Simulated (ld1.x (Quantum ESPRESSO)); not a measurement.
# A TM potential for Ga, from input to tests

Aim: build the potential from the settings below, then test how well it stands in for the atom: other configurations, scattering, ghost states and the plane-wave cutoff that it needs.

The numbers are computed with ld1.x (Quantum ESPRESSO) 7.5 (PBEsol, fully relativistic, spin-unpolarised reference atom).

## 1. Starting point

Typed settings, in words:

| Property | Result |
| --- | --- |
| element | gallium (Ga, Z = 31) |
| type | norm-conserving Troullier–Martins (Kleinman–Bylander form) |
| frozen core | [Ar] |
| valence charge | 13 |
| reference configuration | 3d10 4s2 4p1 |
| partial waves | 4s (bound): rc 1.50 bohr; 4p (bound): rc 2.20 bohr; 3d (bound): rc 0.95 bohr |
| local potential | the d channel |
| core correction | Bessel-smoothed model core, default radius (core density twice the valence density) |

The nodes and maxima of the atom's own shells, from an earlier all-electron run, set the scale for the radii.

All-electron outer shells of the reference configuration (PBEsol, scalar-relativistic, ld1.x):

```
shell  level (eV)  outermost node (bohr)  outermost maximum (bohr)
   3s     -147.78                   0.27                      0.56
   3p      -98.68                   0.24                      0.56
   3d      -19.16                      –                      0.53
   4s       -8.96                   0.81                      1.90
   4p       -2.57                   0.87                      2.53
```

## 2. Generating the potential

Ga.in reads:

```
 &input
   title='Ga', zed=31., rel=2, dft='PBESOL', iswitch=3,
   config='[Ar] 3d10 4s2 4p1', rel_dist='average',
   nld=5, rlderiv=2.40, eminld=-3.0, emaxld=5.0, deld=0.02
 /
 &inputp
   pseudotype=2, tm=.true., lloc=2,
   nlcc=.true., new_core_ps=.true.,
   file_pseudopw='Ga.UPF', file_wfcaegen='ae.wfc', file_wfcncgen='nc.wfc', file_beta='beta', file_chi='chi'
 /
3
4S  1  0   2.00   0.00  1.50  1.50  0.0
4P  2  1   1.00   0.00  2.20  2.20  0.0
3D  3  2  10.00   0.00  0.95  0.95  0.0
 &test
   configts(1)='3d10 4s2 4p1'
 /
```

Launch:

```bash
ld1.x < Ga.in > Ga.out
```

Output in Ga.out (without the banner and most projector matrices):

```text
     Program LD1 v.7.5
     --------------------------- All-electron run ----------------------------

     Ga
     dirac relativistic calculation

     atomic number is 31.00
     dft =PBESOL   lsd =0 sic =0 latt =0  beta=0.20 tr2=1.0E-14
     Exchange-correlation= PBESOL
                           (   1   4  10   8   0   0   0)
     mesh =1205 r(mesh) = 101.09016 a.u. xmin = -7.00 dx = 0.01250
     1 Ry =  13.60569312 eV, c = 137.03599908

     n l j   nl                  e(Ry)          e(Ha)          e(eV)
     Spin orbit split results
     1 0 0.5 1S 1( 2.00)      -751.0260      -375.5130    -10218.2290
     2 0 0.5 2S 1( 2.00)       -92.6616       -46.3308     -1260.7254
     2 1 0.5 2P 1( 2.00)       -82.0504       -41.0252     -1116.3531
     2 1 1.5 2P 1( 4.00)       -80.0206       -40.0103     -1088.7357
     3 0 0.5 3S 1( 2.00)       -10.8581        -5.4290      -147.7314
     3 1 0.5 3P 1( 2.00)        -7.4305        -3.7153      -101.0976
     3 1 1.5 3P 1( 4.00)        -7.1639        -3.5819       -97.4693
     3 2 1.5 3D 1( 4.00)        -1.4285        -0.7142       -19.4353
     3 2 2.5 3D 1( 6.00)        -1.3945        -0.6973       -18.9734
     4 0 0.5 4S 1( 2.00)        -0.6586        -0.3293        -8.9609
     4 1 0.5 4P 1( 0.33)        -0.1948        -0.0974        -2.6505
     4 1 1.5 4P 1( 0.67)        -0.1861        -0.0931        -2.5322
     Averaged results
     1 0     1S 1( 2.00)      -751.0260      -375.5130    -10218.2290
     2 0     2S 1( 2.00)       -92.6616       -46.3308     -1260.7254
     2 1     2P 1( 6.00)       -80.6972       -40.3486     -1097.9415
     3 0     3S 1( 2.00)       -10.8581        -5.4290      -147.7314
     3 1     3P 1( 6.00)        -7.2528        -3.6264       -98.6788
     3 2     3D 1(10.00)        -1.4081        -0.7040       -19.1581
     4 0     4S 1( 2.00)        -0.6586        -0.3293        -8.9609
     4 1     4P 1( 1.00)        -0.1890        -0.0945        -2.5716

     final scf error:  5.2E-15 reached in  28 iterations

     Etot =   -3885.081737 Ry,   -1942.540868 Ha,  -52859.229870 eV

     Ekin =    3961.848832 Ry,    1980.924416 Ha,   53903.699403 eV
     Encl =   -9377.664159 Ry,   -4688.832079 Ha, -127589.620752 eV
     Eh   =    1678.798842 Ry,     839.399421 Ha,   22841.221862 eV
     Exc  =    -148.065252 Ry,     -74.032626 Ha,   -2014.530383 eV

     normalization and overlap integrals

     s(1S/1S) =  1.000000  <r> =   0.0486  <r2> =    0.0032  r(max) =   0.0319
     s(2S/2S) =  1.000000  <r> =   0.2177  <r2> =    0.0560  r(max) =   0.1833
     s(2P/2P) =  1.000000  <r> =   0.1884  <r2> =    0.0436  r(max) =   0.1446
     s(2P/2P) =  1.000000  <r> =   0.1919  <r2> =    0.0451  r(max) =   0.1482
     s(3S/3S) =  1.000000  <r> =   0.6522  <r2> =    0.4915  r(max) =   0.5647
     s(3P/3P) =  1.000000  <r> =   0.6722  <r2> =    0.5335  r(max) =   0.5647
     s(3P/3P) =  1.000000  <r> =   0.6831  <r2> =    0.5508  r(max) =   0.5718
     s(3D/3D) =  1.000000  <r> =   0.8071  <r2> =    0.8552  r(max) =   0.5305
     s(3D/3D) =  1.000000  <r> =   0.8135  <r2> =    0.8698  r(max) =   0.5371
     s(4S/4S) =  1.000000  <r> =   2.3402  <r2> =    6.3748  r(max) =   1.8984
     s(4P/4P) =  1.000000  <r> =   3.3459  <r2> =   13.5440  r(max) =   2.4993
     s(4P/4P) =  1.000000  <r> =   3.4136  <r2> =   14.1028  r(max) =   2.5626

     ------------------------ End of All-electron run ------------------------

     --------------------- Generating NC pseudopotential ---------------------

      Generating local pot.: lloc=2, j= 1.50, matching radius rcloc =   0.9500

      Generating local pot.: lloc=2, j= 2.50, matching radius rcloc =   0.9500

      Computing core charge for nlcc:

       r > 0.31 : true rho core
      Core charge pseudized with two Bessel functions
      Integrated core pseudo-charge :  14.62

     Fully relativistic calculation: |psi|^2

     Wfc 4S LC norm =  0.99994902 SC norm =  0.00004821 missing  0.00000277

     Wfc 4P LC norm =  0.99997509 SC norm =  0.00002473 missing  0.00000018

     Wfc 4P LC norm =  0.99997604 SC norm =  0.00001926 missing  0.00000469

      Wfc   4S  rcut= 1.516  Using Troullier-Martins method

      Wfc   4P  rcut= 2.206  Using Troullier-Martins method

      Wfc   4P  rcut= 2.206  Using Troullier-Martins method

     ------------------- End of pseudopotential generation -------------------

     [... the all-electron block is printed once more ...]


     Computing logarithmic derivative in   2.39236
     Computing logarithmic derivative in   2.39236
     Computing the partial wave expansion
     R is outside the sphere for l=    0 j= 0.50
     R is outside the sphere for l=    1 j= 0.50
     R is outside the sphere for l=    1 j= 1.50
       no projector for channel:   2
       no projector for channel:   2

     ---------------------- Testing the pseudopotential ----------------------

     Ga
     dirac relativistic calculation

     atomic number is 31.00   valence charge is 13.00
     dft =PBESOL   lsd =0 sic =0 latt =0  beta=0.20 tr2=1.0E-14
     mesh =1205 r(mesh) = 101.09016 xmin = -7.00 dx = 0.01250

     n l  j  nl             e AE (Ry)       e PS (Ry)    De AE-PS (Ry)
     3 2 1.5 3D   1( 4.00)       -1.42847       -1.40805       -0.02042  !
     3 2 2.5 3D   1( 6.00)       -1.39452       -1.40805        0.01353  !
     1 0 0.5 4S   1( 2.00)       -0.65861       -0.65861       -0.00000
     2 1 0.5 4P   1( 0.33)       -0.19481       -0.19481       -0.00000
     2 1 1.5 4P   1( 0.67)       -0.18611       -0.18611        0.00000

     eps = 8.4E-15  iter = 16

     Etot =   -3885.081737 Ry,   -1942.540868 Ha,  -52859.229870 eV
     Etotps =  -214.342046 Ry,    -107.171023 Ha,   -2916.272105 eV

     Ekin =     225.210734 Ry,     112.605367 Ha,    3064.148135 eV
     Encl =    -495.867786 Ry,    -247.933893 Ha,   -6746.624923 eV
     Ehrt =     143.116471 Ry,      71.558236 Ha,    1947.198790 eV
     Ecxc =     -88.584533 Ry,     -44.292267 Ha,   -1205.253972 eV
     (Ecc =     -58.957072 Ry,     -29.478536 Ha,    -802.151833 eV)
     Epseu=       1.783067 Ry,       0.891534 Ha,      24.259864 eV

     ---------------------- End of pseudopotential test ----------------------
```

Run time: 1.9 s. Hardware: 1 thread, shared host. (Generation and the later configuration tests together.)

(Part 1 of 2 ends here.)
